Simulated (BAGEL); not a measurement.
# B3LYP/6-31G(d) (density fitting with qzvpp-jkfit, spherical functions) run of SiH2Se2 (SMILES [SiH2]1[Se][Se]1)

What is the energy change on altering one bond length of SiH2Se2 at B3LYP/6-31G* (density fitting with qzvpp-jkfit, spherical functions)? 

The results are computed with BAGEL 1.2.2.

4 further runs of the same task are left out: 4 set aside as unsound or not needed.

### Step 1. The molecule

SiH2Se2: 5 atoms, total charge 0, spin state singlet. SMILES: `[SiH2]1[Se][Se]1`. Geometry: relaxed at PBE0-D4/def2-TZVP.

Bond lengths: Si1–Se2 2.240 Å, Si1–Se3 2.240 Å, Se2–Se3 2.424 Å, Si1–H4 1.478 Å, Si1–H5 1.478 Å. Angles: Si1–Se2–Se3 57.2°, Se2–Si1–Se3 65.5°, Si1–Se3–Se2 57.3°, Se2–Si1–H4 117.6°, Se2–Si1–H5 117.6°, Se3–Si1–H4 117.6°, Se3–Si1–H5 117.7°, H4–Si1–H5 113.0°.

### Step 2. A single-point energy at B3LYP/6-31G(d) (density fitting with qzvpp-jkfit, spherical functions)

input.json reads:

```json
{ "bagel": [

{
  "title": "molecule",
  "basis": "6-31gs.json",
  "df_basis": "qzvpp-jkfit",
  "angstrom": "true",
  "geometry": [
    { "atom": "Si", "xyz": [   -0.285700,    0.210100,   -0.219600 ] },
    { "atom": "Se", "xyz": [    0.766600,   -0.161600,    1.722700 ] },
    { "atom": "Se", "xyz": [    1.269100,   -1.400500,   -0.298800 ] },
    { "atom": "H", "xyz": [   -1.702600,   -0.198700,   -0.321300 ] },
    { "atom": "H", "xyz": [    0.002500,    1.477000,   -0.924400 ] }
  ]
},
{ "title": "ks", "xc_func": "b3lyp" },
{ "title": "print", "file": "orbitals.molden", "orbitals": "true" }

]}
```

The basis set 6-31G* is read from a file made from the Basis Set Exchange's data (not shown).

On the command line:

```bash
BAGEL_NUM_THREADS=1 BAGEL input.json > input.out
```

The log of the run:

```text
* using 1 threads per process

  ===============================================================
  ===============================================================

  *** Geometry ***

  { "atom" : "Si", "xyz" : [     -0.539895,      0.397031,     -0.414984 ] },
  { "atom" : "Se", "xyz" : [      1.448664,     -0.305380,      3.255431 ] },
  { "atom" : "Se", "xyz" : [      2.398251,     -2.646561,     -0.564650 ] },
  { "atom" : "H", "xyz" : [     -3.217448,     -0.375489,     -0.607169 ] },
  { "atom" : "H", "xyz" : [      0.004724,      2.791125,     -1.746863 ] },

  Number of auxiliary basis functions:      696

  Since a DF basis is specified, we compute 2- and 3-index integrals:
    o Being stored without compression. Storage requirement is 0.041 GB

  Number of basis functions:       86
  Number of electrons      :       84

    * METHOD: MOLECULE                             0.61

  *** Kohn-Sham DFT ***

    * Removing 8515 points whose weight is below 1.00e-10
    * Grid points: 66015

  === Nuclear Repulsion ===
   509.9885070595

       - DIIS with orbital gradients will be used.

  === KS iteration (b3lyp / 6-31gs.json) ===
      0      -4970.50655875          0.16546291           0.45
      1      -4613.97819189          0.47364213           0.42
      2      -4863.63344872          0.17304020           0.41
      3      -4808.75821725          0.27405930           0.41
      4      -5060.87913505          0.16844754           0.42
      5      -5090.74439326          0.07418401           0.42
      6      -5086.56423410          0.07013747           0.42
      7      -5092.92604292          0.02110269           0.42
      8      -5093.10422370          0.01480762           0.42
      9      -5093.27623437          0.00559739           0.42
     10      -5093.30723354          0.00157191           0.43
     11      -5093.30943741          0.00033283           0.43
     12      -5093.30949793          0.00010930           0.42
     13      -5093.30950983          0.00003395           0.43
     14      -5093.30951083          0.00000459           0.42
     15      -5093.30951084          0.00000066           0.43
     16      -5093.30951084          0.00000028           0.43
     17      -5093.30951084          0.00000032           0.43
     18      -5093.30951084          0.00000008           0.41
     19      -5093.30951084          0.00000003           0.41
     20      -5093.30951084          0.00000001           0.41
    * SCF iteration converged.

    * Permanent dipole moment:
           (    0.551249,    -0.419177,     0.393993) a.u.

    * METHOD: KS                                   9.16

    * METHOD: PRINT                                0.02

  ===============================================================
```

Wall time 9.9 s (1 thread of Arm Neoverse V1, shared host); peak memory 0.36 GiB.

### Step 3. The distorted shape at the same level

input.json reads:

```json
{ "bagel": [

{
  "title": "molecule",
  "basis": "6-31gs.json",
  "df_basis": "qzvpp-jkfit",
  "angstrom": true,
  "geometry": [
    { "atom": "Si", "xyz": [      -0.073190,       0.271413,      -0.204347 ] },
    { "atom": "Se", "xyz": [       0.979110,      -0.100287,       1.737953 ] },
    { "atom": "Se", "xyz": [       1.481610,      -1.339187,      -0.283547 ] },
    { "atom": "H", "xyz": [      -1.702600,      -0.198700,      -0.321300 ] },
    { "atom": "H", "xyz": [       0.215010,       1.538313,      -0.909147 ] }
  ]
},

{
  "title": "ks",
  "xc_func": "b3lyp"
},

{
  "title": "print",
  "file": "orbitals.molden",
  "orbitals": true
}

]}
```

The basis set 6-31G* is read from a file made from the Basis Set Exchange's data (not shown).

On the command line:

```bash
BAGEL_NUM_THREADS=1 BAGEL input.json > input.out
```

The log of the run:

```text
* using 1 threads per process

  ===============================================================
  ===============================================================

  *** Geometry ***

  { "atom" : "Si", "xyz" : [     -0.138309,      0.512896,     -0.386160 ] },
  { "atom" : "Se", "xyz" : [      1.850250,     -0.189515,      3.284255 ] },
  { "atom" : "Se", "xyz" : [      2.799837,     -2.530697,     -0.535826 ] },
  { "atom" : "H", "xyz" : [     -3.217448,     -0.375489,     -0.607169 ] },
  { "atom" : "H", "xyz" : [      0.406310,      2.906990,     -1.718039 ] },

  Number of auxiliary basis functions:      696

  Since a DF basis is specified, we compute 2- and 3-index integrals:
    o Being stored without compression. Storage requirement is 0.041 GB

  Number of basis functions:       86
  Number of electrons      :       84

    * METHOD: MOLECULE                             0.61

  *** Kohn-Sham DFT ***

    * Removing 8370 points whose weight is below 1.00e-10
    * Grid points: 66160

  === Nuclear Repulsion ===
   508.7325803138

       - DIIS with orbital gradients will be used.

  === KS iteration (b3lyp / 6-31gs.json) ===
      0      -4970.65557555          0.16545042           0.46
      1      -4614.50042914          0.47291238           0.43
      2      -4864.08842355          0.17298171           0.43
      3      -4809.56498694          0.27382346           0.44
      4      -5060.79970315          0.17003866           0.44
      5      -5090.65031070          0.07513432           0.43
      6      -5087.09456611          0.06661961           0.43
      7      -5091.66496939          0.03542442           0.42
      8      -5093.15247784          0.01274362           0.42
      9      -5093.26828768          0.00526415           0.43
     10      -5093.28663577          0.00319522           0.43
     11      -5093.29671373          0.00103599           0.43
     12      -5093.29744299          0.00007785           0.43
     13      -5093.29744853          0.00003174           0.42
     14      -5093.29744898          0.00002308           0.43
     15      -5093.29744944          0.00000491           0.43
     16      -5093.29744945          0.00000235           0.43
     17      -5093.29744945          0.00000064           0.43
     18      -5093.29744945          0.00000008           0.42
     19      -5093.29744945          0.00000004           0.42
     20      -5093.29744945          0.00000001           0.43
     21      -5093.29744945          0.00000001           0.43
    * SCF iteration converged.

    * Permanent dipole moment:
           (    0.413730,    -0.435457,     0.369780) a.u.

    * METHOD: KS                                   9.76

    * METHOD: PRINT                                0.02

  ===============================================================
```

It took 11 s on 1 thread of Arm Neoverse V1, shared host; peak memory 0.36 GiB.

### Step 4. Outcome

At B3LYP/6-31G* (density fitting with qzvpp-jkfit, spherical functions):

| quantity | value |
| --- | --- |
| first shape: total energy | -5093.30951 Eh |
| first shape: dipole moment | 2.03 D |
| first shape: HOMO energy | -5.88 eV |
| first shape: LUMO energy | -2.47 eV |
| first shape: HOMO–LUMO gap | 3.41 eV |
| distorted shape: total energy | -5093.29745 Eh |
| distorted shape: dipole moment | 1.79 D |
| distorted shape: HOMO energy | -5.93 eV |
| distorted shape: LUMO energy | -2.52 eV |
| distorted shape: HOMO–LUMO gap | 3.41 eV |
| energy change with the Si1–H4 bond stretched from 1.478 to 1.700 Å | 0.328 eV |

With the Si1–H4 bond stretched from 1.478 to 1.700 Å the energy rises by 0.33 eV (7.6 kcal/mol). The first shape isn't relaxed at this level, so the change isn't measured from a minimum.
